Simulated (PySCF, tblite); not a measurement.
# C₇H₁₃BF₂: geometry, infrared bands and NMR shifts

Aim: predict the infrared bands and NMR shifts of C₇H₁₃BF₂ (`CB(C)[C@@H](C)[C@@H]1[C@H](F)[C@@H]1F`).

Programs: tblite 0.8.0 and PySCF 2.14.0, with density-fitted response routines of our own. Each step states its level of theory. These are calculated values for one molecule in the gas phase, unless marked as measured. Atoms are numbered from 0 throughout.

## 1. The molecule as given

23 atoms, charge 0, multiplicity 1; geometry from: force field or distance geometry start.

Bonds of the start (Å): C0–B1 1.61, B1–C2 1.60, B1–C3 1.60, C3–C4 1.51, C3–C5 1.50, C5–C6 1.50, C6–F7 1.38, C6–C8 1.53, C8–F9 1.38, C8–C5 1.50, C0–H10 1.13, C0–H11 1.13, C0–H12 1.08, C2–H13 1.09, C2–H14 1.10, C2–H15 1.10, C3–H16 1.10, C4–H17 1.09, C4–H18 1.12, C4–H19 1.09, C5–H20 1.10, C6–H21 1.10, C8–H22 1.11.

## 2. Relaxing the molecule with GFN2-xTB

What the job is given:

```
{"job": {"kind": "relax", "xc": "GFN2-xTB", "basis": "xTB"}, "charge": 0, "multiplicity": 1}
C      1.658900    -1.406900    -0.461300
B      1.276800     0.093800    -0.023500
C      2.515900     1.007200     0.395100
C     -0.229400     0.478000     0.348400
C     -0.541900     1.871600    -0.136500
C     -1.098900    -0.491800    -0.403700
C     -2.590600    -0.435800    -0.305100
F     -3.134600     0.489600     0.561600
C     -1.800600    -1.515400     0.433200
F     -1.743000    -1.457900     1.809100
H      1.268100    -1.616200    -1.496700
H      1.153200    -2.130100     0.244000
H      2.722800    -1.567200    -0.377900
H      3.428000     0.424600     0.532200
H      2.234100     1.518100     1.330100
H      2.649200     1.764600    -0.388100
H     -0.343600     0.459300     1.441600
H     -0.146700     2.642800     0.529100
H     -0.031900     1.966400    -1.130700
H     -1.611900     1.976400    -0.288300
H     -0.693600    -0.796300    -1.383200
H     -3.126000    -0.706500    -1.225200
H     -1.819000    -2.541400     0.005900
```

Started as:

```
$ OMP_NUM_THREADS=1 python probes_run.py task.json out
```

One launch serves the whole session: the jobs run in the order shown.

Log:

```text
step      E/eV     max force
  0    -877.41375    1.760
  1    -877.66655    1.169
  2    -877.84443    0.825
  3    -877.89963    0.592
  4    -877.94789    0.450
  5    -877.97965    0.399
  6    -878.00922    0.315
  7    -878.02965    0.328
  8    -878.04722    0.259
  9    -878.06100    0.241
 10    -878.07182    0.231
 11    -878.07982    0.200
 12    -878.08632    0.192
 13    -878.09125    0.143
 14    -878.09493    0.133
 15    -878.09823    0.129
 16    -878.10164    0.142
 17    -878.10490    0.120
 18    -878.10768    0.129
 19    -878.11045    0.129
 20    -878.11417    0.141
 21    -878.11938    0.155
 22    -878.12531    0.216
 23    -878.13046    0.179
 24    -878.13440    0.123
 25    -878.13772    0.125
 26    -878.14088    0.120
 27    -878.14376    0.118
 28    -878.14645    0.116
 29    -878.14932    0.145
 30    -878.15230    0.128
 31    -878.15484    0.107
 32    -878.15669    0.097
 33    -878.15824    0.108
 34    -878.16005    0.134
 35    -878.16218    0.122
 36    -878.16432    0.097
 37    -878.16637    0.098
 38    -878.16844    0.111
 39    -878.17047    0.109
 40    -878.17221    0.095
 41    -878.17349    0.077
 42    -878.17448    0.068
 43    -878.17542    0.072
 44    -878.17645    0.097
 45    -878.17754    0.101
 46    -878.17876    0.081
 47    -878.17969    0.066
 48    -878.18075    0.069
 49    -878.18164    0.070
 50    -878.18247    0.072
 51    -878.18330    0.072
 52    -878.18425    0.067
 53    -878.18511    0.074
 54    -878.18582    0.084
 55    -878.18639    0.062
 56    -878.18684    0.036
 57    -878.18719    0.037
 58    -878.18750    0.039
 59    -878.18785    0.053
 60    -878.18831    0.057
 61    -878.18883    0.052
 62    -878.18930    0.045
 63    -878.18967    0.049
 64    -878.19002    0.043
 65    -878.19047    0.055
 66    -878.19101    0.060
 67    -878.19152    0.050
 68    -878.19193    0.042
 69    -878.19227    0.050
 70    -878.19272    0.060
 71    -878.19323    0.058
 72    -878.19370    0.046
 73    -878.19414    0.047
 74    -878.19460    0.059
 75    -878.19512    0.062
 76    -878.19561    0.044
 77    -878.19593    0.031
 78    -878.19612    0.030
 79    -878.19629    0.031
 80    -878.19649    0.028
 81    -878.19667    0.022
 82    -878.19678    0.020
 83    -878.19687    0.021
 84    -878.19696    0.023
 85    -878.19708    0.022
 86    -878.19718    0.018
 87    -878.19727    0.018
 88    -878.19736    0.017
 89    -878.19747    0.021
 90    -878.19759    0.022
 91    -878.19770    0.024
 92    -878.19781    0.026
 93    -878.19796    0.027
 94    -878.19819    0.035
 95    -878.19850    0.040
 96    -878.19878    0.033
 97    -878.19894    0.024
 98    -878.19905    0.022
 99    -878.19917    0.027
100    -878.19932    0.028
101    -878.19947    0.025
102    -878.19963    0.024
103    -878.19982    0.033
104    -878.20004    0.031
105    -878.20026    0.031
106    -878.20043    0.025
107    -878.20056    0.026
108    -878.20070    0.030
109    -878.20086    0.027
110    -878.20103    0.027
111    -878.20120    0.028
112    -878.20134    0.026
113    -878.20145    0.018
114    -878.20152    0.022
115    -878.20159    0.025
116    -878.20167    0.022
117    -878.20180    0.023
118    -878.20193    0.025
119    -878.20207    0.027
120    -878.20222    0.027
121    -878.20237    0.023
122    -878.20250    0.024
123    -878.20262    0.025
124    -878.20275    0.024
125    -878.20290    0.027
126    -878.20301    0.029
127    -878.20309    0.031
128    -878.20316    0.014
129    -878.20322    0.011
130    -878.20325    0.017
131    -878.20329    0.017
132    -878.20332    0.011
133    -878.20334    0.012
134    -878.20336    0.012
135    -878.20339    0.016
136    -878.20342    0.017
137    -878.20345    0.010
138    -878.20347    0.010
139    -878.20348    0.011
140    -878.20350    0.013
141    -878.20352    0.014
142    -878.20354    0.009
```

Step by step: (not every step is listed)

```
step  energy from step 0 (eV)  largest force (eV/Å)
   0                   0.0000                1.7597
   1                  -0.2528                1.1691
   2                  -0.4307                0.8254
   3                  -0.4859                0.5916
   4                  -0.5341                0.4504
   5                  -0.5659                0.3987
   6                  -0.5955                0.3154
   7                  -0.6159                0.3284
   8                  -0.6335                0.2586
  20                  -0.7004                0.1413
  32                  -0.7429                0.0973
  44                  -0.7627                0.0972
  56                  -0.7731                0.0357
  68                  -0.7782                0.0423
  80                  -0.7827                0.0282
  92                  -0.7841                0.0258
 104                  -0.7863                0.0314
 116                  -0.7879                0.0220
 128                  -0.7894                0.0145
 137                  -0.7897                0.0105
 138                  -0.7897                0.0099
 139                  -0.7897                0.0110
 140                  -0.7897                0.0134
 141                  -0.7898                0.0136
 142                  -0.7898                0.0095
```

Distances of close pairs at the start and the end, largest changes first:

```
  bond  before (Å)  after (Å)  change (Å)
C0–H11       1.130      1.091      -0.039
C0–H10       1.126      1.088      -0.038
 C0–B1       1.609      1.573      -0.036
C4–H18       1.121      1.088      -0.033
 C3–C4       1.508      1.537      +0.029
C8–H22       1.112      1.084      -0.027
 C6–C8       1.528      1.502      -0.026
 B1–C2       1.595      1.575      -0.021
```

The end geometry stands in the next job.

## 3. Infrared spectrum with GFN2-xTB

What the job is given:

```
{"job": {"kind": "ir", "xc": "GFN2-xTB", "basis": "xTB"}, "charge": 0, "multiplicity": 1}
C      1.652539    -1.424289    -0.340408
B      1.288757     0.032677     0.129364
C      2.420479     1.006147     0.630314
C     -0.226228     0.532168     0.143802
C     -0.424210     1.940564    -0.438897
C     -1.213749    -0.410145    -0.523168
C     -2.627809    -0.495715    -0.012462
F     -2.978782     0.259207     1.062786
C     -1.682755    -1.645469     0.192837
F     -1.213026    -1.890705     1.446078
H      1.152987    -1.716989    -1.261873
H      1.308937    -2.126252     0.420223
H      2.719254    -1.591867    -0.467436
H      3.264257     0.481586     1.072846
H      2.079938     1.755994     1.340083
H      2.818298     1.548533    -0.228600
H     -0.506395     0.588080     1.204029
H      0.204934     2.657648     0.079174
H     -0.163498     1.954185    -1.495415
H     -1.460555     2.255674    -0.335743
H     -1.094738    -0.498382    -1.596585
H     -3.474055    -0.604890    -0.681160
H     -1.849331    -2.580775    -0.329710
```

Log:

```text
mode    cm-1     km/mol
  1      29.9      0.21
  2      55.6      1.17
  3      95.2      1.48
  4      99.5      0.97
  5     119.9      3.90
  6     132.8      7.92
  7     188.6      0.67
  8     191.6      1.26
  9     207.0      0.54
 10     253.5      0.40
 11     283.8      1.60
 12     318.1      0.75
 13     351.5      3.05
 14     441.7      3.03
 15     518.5      6.82
 16     560.8     14.49
 17     613.8     15.67
 18     686.3      1.52
 19     710.8      3.91
 20     824.9      6.24
 21     827.5     14.95
 22     852.9     21.13
 23     867.1    125.11
 24     872.2      0.10
 25     917.6     30.26
 26     978.3     39.94
 27    1015.1     16.16
 28    1035.3      0.36
 29    1056.2      1.68
 30    1076.3     10.73
 31    1098.4     10.50
 32    1112.8    110.42
 33    1129.6     48.80
 34    1162.3     98.17
 35    1181.3     64.14
 36    1213.3     31.97
 37    1238.8     26.99
 38    1250.5     22.38
 39    1274.9     23.50
 40    1322.6     15.96
 41    1382.0     47.88
 42    1387.8     12.86
 43    1410.2      0.66
 44    1424.7     39.03
 45    1479.6      4.05
 46    1485.0      1.83
 47    1493.4      1.90
 48    1497.4      0.20
 49    1503.8      2.54
 50    1508.2      2.00
 51    2914.3     11.96
 52    2993.8     13.34
 53    3001.5     20.70
 54    3023.3     35.67
 55    3024.2     25.73
 56    3027.5      8.82
 57    3029.5     28.80
 58    3031.4     13.62
 59    3032.7     24.61
 60    3038.4     16.45
 61    3040.0     56.23
 62    3041.9     72.15
 63    3059.3     33.41
```

Which atoms move in the most intense modes:

```
cm⁻¹  km/mol                                   atoms
 867   125.1                       B1 19 %, H10 16 %
1113   110.4                       B1 32 %, H20 14 %
1130    48.8    C8 21 %, C6 19 %, H22 15 %, H21 14 %
1162    98.2                                 B1 54 %
1181    64.1    H16 18 %, B1 14 %, C3 12 %, H22 11 %
1382    47.9  H11 19 %, H10 17 %, H15 13 %, H12 11 %
3040    56.2                                H12 76 %
3042    72.2            H20 55 %, H21 16 %, H22 12 %
```

## 4. Shielding tensors: PBE0/pcSseg-1

The job, as its differences from that of step 3:

```diff
@@ -1,2 +1,2 @@
-{"job": {"kind": "ir", "xc": "GFN2-xTB", "basis": "xTB"}, "charge": 0, "multiplicity": 1}
+{"job": {"kind": "nmr", "xc": "PBE0", "basis": "pcSseg-1"}, "charge": 0, "multiplicity": 1}
 C      1.652539    -1.424289    -0.340408
```

Level: GIAO PBE0/pcSseg-1 NMR shielding, non-relativistic, gas phase.

Log:

```text
coarse grid: 18920 points
cycle   1  E = -498.2742588048  dE =  1.179e+00  |g| = 7.421e-01  |ddm| = 4.124e+00
cycle   2  E = -498.2143166029  dE =  5.994e-02  |g| = 9.709e-01  |ddm| = 1.349e+00
cycle   3  E = -498.3864504276  dE = -1.721e-01  |g| = 1.070e-01  |ddm| = 8.029e-01
cycle   4  E = -498.3883352742  dE = -1.885e-03  |g| = 3.853e-02  |ddm| = 9.674e-02
cycle   5  E = -498.3886434548  dE = -3.082e-04  |g| = 6.997e-03  |ddm| = 3.714e-02
cycle   6  E = -498.3886523924  dE = -8.938e-06  |g| = 3.039e-03  |ddm| = 9.832e-03
final grid: 182712 points
cycle   7  E = -498.4587650497  dE = -7.005e-05  |g| = 1.236e-02  |ddm| = 4.669e-02
cycle   8  E = -498.4587402430  dE =  2.481e-05  |g| = 1.679e-02  |ddm| = 2.700e-02
cycle   9  E = -498.4588006774  dE = -6.043e-05  |g| = 1.552e-03  |ddm| = 1.529e-02
cycle  10  E = -498.4588011105  dE = -4.331e-07  |g| = 2.745e-04  |ddm| = 1.421e-03
cycle  11  E = -498.4588011224  dE = -1.189e-08  |g| = 9.803e-05  |ddm| = 2.845e-04
cycle  12  E = -498.4588011245  dE = -2.124e-09  |g| = 2.654e-05  |ddm| = 1.083e-04
cycle  13  E = -498.4588011246  dE = -1.487e-10  |g| = 4.107e-06  |ddm| = 2.354e-05
converged SCF energy = -498.4588011246

GIAO shielding tensors (ppm)
atom      isotropic    diamagn.    paramagn.     s11        s22        s33       span
  0 C      172.196     254.325     -82.129    154.375    176.020    186.194     31.819
  1 B        9.750     187.669    -177.918    -46.580    -40.103    115.934    162.514
  2 C      172.113     253.400     -81.287    153.357    174.246    188.736     35.380
  3 C      158.027     248.556     -90.529    141.528    159.073    173.480     31.952
  4 C      169.967     246.894     -76.926    154.049    168.721    187.132     33.082
  5 C      158.575     249.446     -90.872    128.956    149.177    197.591     68.635
  6 C      113.635     249.393    -135.758     59.357     89.710    191.837    132.479
  7 F      447.062     473.018     -25.956    417.318    433.810    490.060     72.741
  8 C      113.135     243.873    -130.738     60.304     90.859    188.243    127.939
  9 F      441.654     475.134     -33.480    405.603    438.700    480.660     75.057
 10 H       30.620      33.075      -2.455     25.919     31.870     34.072      8.153
 11 H       30.671      31.863      -1.192     25.177     31.400     35.436     10.258
 12 H       30.635      30.711      -0.076     26.399     29.244     36.261      9.863
 13 H       30.545      30.127       0.418     26.521     29.311     35.804      9.284
 14 H       30.584      31.916      -1.332     26.120     30.891     34.742      8.622
 15 H       31.087      30.006       1.081     27.080     29.722     36.457      9.377
 16 H       30.093      33.151      -3.058     25.099     32.045     33.136      8.037
 17 H       30.057      31.211      -1.154     24.673     28.918     36.579     11.905
 18 H       30.958      31.158      -0.199     27.449     28.323     37.103      9.654
 19 H       30.292      30.419      -0.127     24.586     30.056     36.233     11.647
 20 H       31.004      33.568      -2.563     26.560     27.894     38.559     11.999
 21 H       27.280      30.971      -3.691     21.792     26.480     33.569     11.777
 22 H       27.300      30.261      -2.961     22.529     26.041     33.332     10.803
```

Run time: 1.8 min. Hardware: 1 thread of Arm Neoverse N1, shared host; peak memory 1.1 GiB.

Shifts follow as δ = σ(reference) − σ, with reference shieldings (ppm) from runs at the same level and on the same kind of geometry: 1H TMS 31.72, 13C TMS 186.9, 19F CFCl3 170.9, 11B BF3·OEt2 100.1. The references are single molecules in the gas phase. Atoms listed in one row are averaged.

```
                       atoms                               environment  σ (ppm)  δ (ppm)  δ scaled to CDCl3
                          C8                three-membered-ring carbon    113.1     73.8               70.1
                          C6                three-membered-ring carbon    113.6     73.3               69.6
                          C3                        sp3 CH bonded to B    158.0     28.9               26.3
                          C5                three-membered-ring carbon    158.6     28.4               25.8
                          C4                             methyl carbon    170.0     17.0               14.6
                      C0, C2                 methyl carbon bonded to B    172.2     14.8               12.5
                         H21  hydrogen on a three-membered-ring carbon    27.28     4.44               4.29
                         H22  hydrogen on a three-membered-ring carbon    27.30     4.42               4.27
                         H16         hydrogen on an sp3 CH bonded to B    30.09     1.62               1.64
               H17, H18, H19               hydrogen on a methyl carbon    30.44     1.28               1.31
H10, H11, H12, H13, H14, H15   hydrogen on a methyl carbon bonded to B    30.69     1.03               1.07
                         H20  hydrogen on a three-membered-ring carbon    31.00     0.71               0.78
                          B1                       boron bonded to 3 C      9.8     90.3                  –
                          F9                 fluorine on an sp3 carbon    441.7   -270.7                  –
                          F7                 fluorine on an sp3 carbon    447.1   -276.1                  –
```

The scaled column applies a straight-line fit of computed shieldings to shifts measured in CDCl3, and one for carbons that bear F (root-mean-square error 0.16 ppm for H, 1.9 ppm for C).

Charges from the same density, by scheme (e):

```
 atoms  Mulliken    IAO  Hirshfeld  ESP fit
C0, C2     -0.52  -0.58      -0.20    -0.67
    B1      0.52   0.35       0.22     0.59
    C3     -0.43  -0.24      -0.09     0.16
    C4     -0.21  -0.40      -0.12    -0.53
    C5     -0.33  -0.17      -0.06    -0.25
    C6      0.25   0.13       0.03     0.06
    F7     -0.30  -0.30      -0.09    -0.18
    C8      0.23   0.13       0.04     0.03
    F9     -0.30  -0.30      -0.09    -0.18
```

Mayer bond orders: C0–B1 1.07, B1–C2 1.06, B1–C3 0.92, C3–C4 1.05, C3–C5 0.97, C5–C6 0.92, C6–F7 0.92, C6–C8 0.92, C8–F9 0.91, C8–C5 0.92.

Ring of atoms C5, C6, C8: NICS(0) -30.6, NICS(1) -7.4, NICS(1)zz -14.4 ppm.

The two faces differ (NICS(1)zz -23.3 and -5.6 ppm).

In rings of three or four atoms NICS is ruled by the nearby σ bonds, so it says little on aromaticity.

Orbitals, density, ELF and potential are computed afterwards from the orbital file.

Frontier orbitals at PBE0/pcSseg-1, with the share of their density that lies nearest to each atom:

```
orbital  energy (eV)                                   lies on
   HOMO        -7.69  C6 19 %; C3, C5 about 12 % each; B1 12 %
   LUMO        -0.43     B1 55 %; H11, H15, H16 about 7 % each
```

ELF in a plane through or near 8 of the atoms.

Ten even steps from '0' (0.00) to '9' (1.00):
```
0000000000000000000000000000
0000000000000000000000000000
0000000000000000000000000000
0000000000352027840000000000
0000000002898479992000000000
0000000000899379980000000000
0000012100386818810000000000
0000289960015774001223540000
0000499984225665578689992000
0000169977549768258699994000
0000014446207646225359991000
0000000003786104784110000000
0000000015756200467871000000
0000000799755510069998100000
0000003999956410069998100000
0000001899634200017972000000
0000000022000000000000000000
0000000000000000000000000000
0000000000000000000000000000
0000000000000000000000000000
```
The map spans 12.3 Å across and 10.3 Å up, centred on the molecule. Atoms in the plane (x, y in Å): C0 (-1.2, -1.8), C4 (-0.1, 2.0), C5 (1.3, -0.1), H12 (-2.1, -2.3), H15 (-3.1, 0.7), H19 (0.8, 2.6), H21 (3.5, 0.4), H22 (2.5, -2.0).

log10 of the density (e/Å³) in the same plane.

Ten even steps from ' ' (-4.0) to '@' (1.4):
```
                                                        
                      ............                      
                  ....::::::::::::..                    
                ..::--============--::..                
              ..::--==************==--..                
        ..::::::--==++############++--::::......        
      ..::----======++**##@@%%##**====------::::..      
      ::--==++**++++==++**####**++++++++++++==--::..    
    ..::==++####****++****######********####**++--..    
    ..::==++**####******########%%############++--..    
    ..::--==++****************##%%####********++--..    
      ..--====++++****##**++++**####****++++==--::      
      ..::----==++**######**++++++**##****==--::..      
        ..::--++**####@@##**++====****##**++--::        
          ::--++**########**++==--++****++==--..        
          ..--==++++++++++++==--::--======--::          
            ..::--========----::....::::::..            
              ....::::::::::..                          
                    ......                              
                                                        
```
The map spans 12.3 Å across and 10.3 Å up, centred on the molecule. Atoms in the plane (x, y in Å): C0 (-1.2, -1.8), C4 (-0.1, 2.0), C5 (1.3, -0.1), H12 (-2.1, -2.3), H15 (-3.1, 0.7), H19 (0.8, 2.6), H21 (3.5, 0.4), H22 (2.5, -2.0).

On the surface of density 0.002 e/bohr³ the electrostatic potential runs from -1.05 V near F7 to 1.20 V near H22.

## 5. Results

| quantity | value |
| --- | --- |
| strongest single infrared mode (GFN2-xTB) | 867 cm⁻¹, 125 km/mol |
| zero-point energy (GFN2-xTB) | 117.2 kcal/mol |
| 13C shifts against TMS (PBE0/pcSseg-1) | 73.8, 73.3, 28.9, 28.4, 17.0, 14.8 ppm |
| 1H shifts against TMS (PBE0/pcSseg-1) | 4.44, 4.42, 1.62, 1.28, 1.03, 0.71 ppm |
| 11B shifts against BF3·OEt2 (PBE0/pcSseg-1) | 90.3 ppm |
| 19F shifts against CFCl3 (PBE0/pcSseg-1) | -270.7, -276.1 ppm |
| surface potential, least and greatest | -1.05 V and 1.20 V |

In words: Relaxing lowered the energy by 0.790 eV in 142 steps; the bonded pair that moved most is C0–H11 (with another pair as far), from 1.130 to 1.091 Å. No mode is imaginary among the 63: a minimum at this level. The strongest single mode, at 867 cm⁻¹, is spread over many atoms; the largest shares are those of B1, H10. GFN2-xTB is a fitted tight-binding method: band positions and strengths are rough. Its intensities can rank the bands wrongly. At PBE0/pcSseg-1: Shielding is most anisotropic at B1 (span 163 ppm, paramagnetic term -178 ppm). By nearest atom (PBE0/pcSseg-1), the HOMO sits on C6 19 %; C3, C5 about 12 % each and the LUMO on B1 55 %; H11, H15, H16 about 7 % each.
